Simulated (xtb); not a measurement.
**CH3F3Sn (SMILES [CH3][Sn]([F])([F])[F]): GFN2-xTB**

We compute energy and forces of CH3F3Sn. 

The calculation is run with xtb 6.7.1.

3 further runs of the same task are left out: 3 set aside as unsound or not needed.

**1. The molecule**

CH3F3Sn: 8 atoms, total charge 0, spin state singlet. SMILES: `[CH3][Sn]([F])([F])[F]`. Geometry: relaxed at PBE0-D4/def2-TZVP.

Bond lengths: C1–Sn2 2.102 Å, Sn2–F3 1.898 Å, Sn2–F4 1.898 Å, Sn2–F5 1.898 Å, C1–H6 1.088 Å, C1–H7 1.089 Å, C1–H8 1.088 Å. Some angles: C1–Sn2–F3 114.2°, C1–Sn2–F4 114.3°, C1–Sn2–F5 114.2°, F3–Sn2–F4 104.3°, F3–Sn2–F5 104.3°, F4–Sn2–F5 104.3°, Sn2–C1–H6 108.5°, Sn2–C1–H7 108.5°, Sn2–C1–H8 108.4°, H6–C1–H7 110.4°.

**2. Energy and gradient at GFN2-xTB**

xcontrol

```
$chrg 0
$spin 0
$end
```

mol.coord

```
$coord
     -1.954543730700     -0.140973568897      1.143851223236  c
      1.468317198834      0.079557469847     -0.860959222380  sn
      3.949905545693     -2.280899432423      0.204279394072  f
      1.152354990797     -0.495864135102     -4.387188170931  f
      3.108599475009      3.260722428042     -0.623987566351  f
     -2.750685347005     -2.018038528488      0.872486551740  h
     -1.567338847765      0.193507955162      3.136189476429  h
     -3.232187563560      1.294273422756      0.409881596431  h
$end
```

On the command line:

```bash
$ xtb -I xcontrol --gfn2 --grad -P 1 -- mol.coord > mol.out
```

Log:

```text
* xtb version 6.7.1
[...]
          :  # basis functions                  29          :
[...]
          :  # electrons                        32          :
[...]
          :  Hamiltonian                  GFN2-xTB          :
[...]
          :  net charge                          0          :
          :  unpaired electrons                  0          :
[...]
   *** convergence criteria satisfied after 15 iterations ***
[...]
         ::                     SUMMARY                     ::
         :::::::::::::::::::::::::::::::::::::::::::::::::::::
         :: total energy             -20.019191290769 Eh    ::
         :: gradient norm              0.021314129883 Eh/a0 ::
         :: HOMO-LUMO gap              4.793876520994 eV    ::
         ::.................................................::
         :: SCC energy               -20.083105720983 Eh    ::
         :: -> isotropic ES            0.023712489030 Eh    ::
         :: -> anisotropic ES         -0.000825108957 Eh    ::
         :: -> anisotropic XC         -0.001283372304 Eh    ::
         :: -> dispersion             -0.003777503617 Eh    ::
         :: repulsion energy           0.063914430213 Eh    ::
         :: add. restraining           0.000000000000 Eh    ::
         :: total charge              -0.000000000000 e     ::
         :::::::::::::::::::::::::::::::::::::::::::::::::::::
[...]
        16        2.0000           -0.4846352             -13.1876 (HOMO)
        17                         -0.3084635              -8.3937 (LUMO)
[...]
     #   Z          covCN         q      C6AA      α(0)
     1   6 c        3.661    -0.125    23.201     6.911
     2  50 sn       3.025     0.570   360.067    37.288
     3   9 f        0.710    -0.261    11.893     4.072
     4   9 f        0.710    -0.261    11.891     4.072
     5   9 f        0.710    -0.261    11.892     4.072
     6   1 h        0.927     0.112     1.677     2.025
     7   1 h        0.927     0.112     1.677     2.025
     8   1 h        0.927     0.112     1.677     2.025
[...]
molecular dipole:
                 x           y           z       tot (Debye)
 q only:       -1.907      -0.123       1.115
   full:       -2.178      -0.140       1.273       6.422
molecular quadrupole (traceless):
[...]
          | TOTAL ENERGY              -20.019191290769 Eh   |
          | GRADIENT NORM               0.021314129883 Eh/α |
          | HOMO-LUMO GAP               4.793876520994 eV   |
           -------------------------------------------------
[...]
```

Standard error:

```text
normal termination of xtb
```

Run time: 0.029 s. Hardware: 1 thread of Intel Xeon Platinum 8488C (Sapphire Rapids), shared host.

**3. Results**

Level: GFN2-xTB.

| quantity | value |
| --- | --- |
| total energy | -20.01919 Eh |
| dipole moment | 6.42 D |
| HOMO energy | -13.19 eV |
| LUMO energy | -8.39 eV |
| HOMO–LUMO gap | 4.79 eV |
| dispersion energy | -9.92 kJ/mol |
| largest force on an atom | 0.739 eV/Å |
| mean polarisability (D4 model) | 62.5 bohr³ |

**Reading.** Mulliken charges run from -0.26 on F3 to +0.57 on Sn2. The largest force is 0.74 eV/Å: the shape isn't a stationary point for this species at this level.
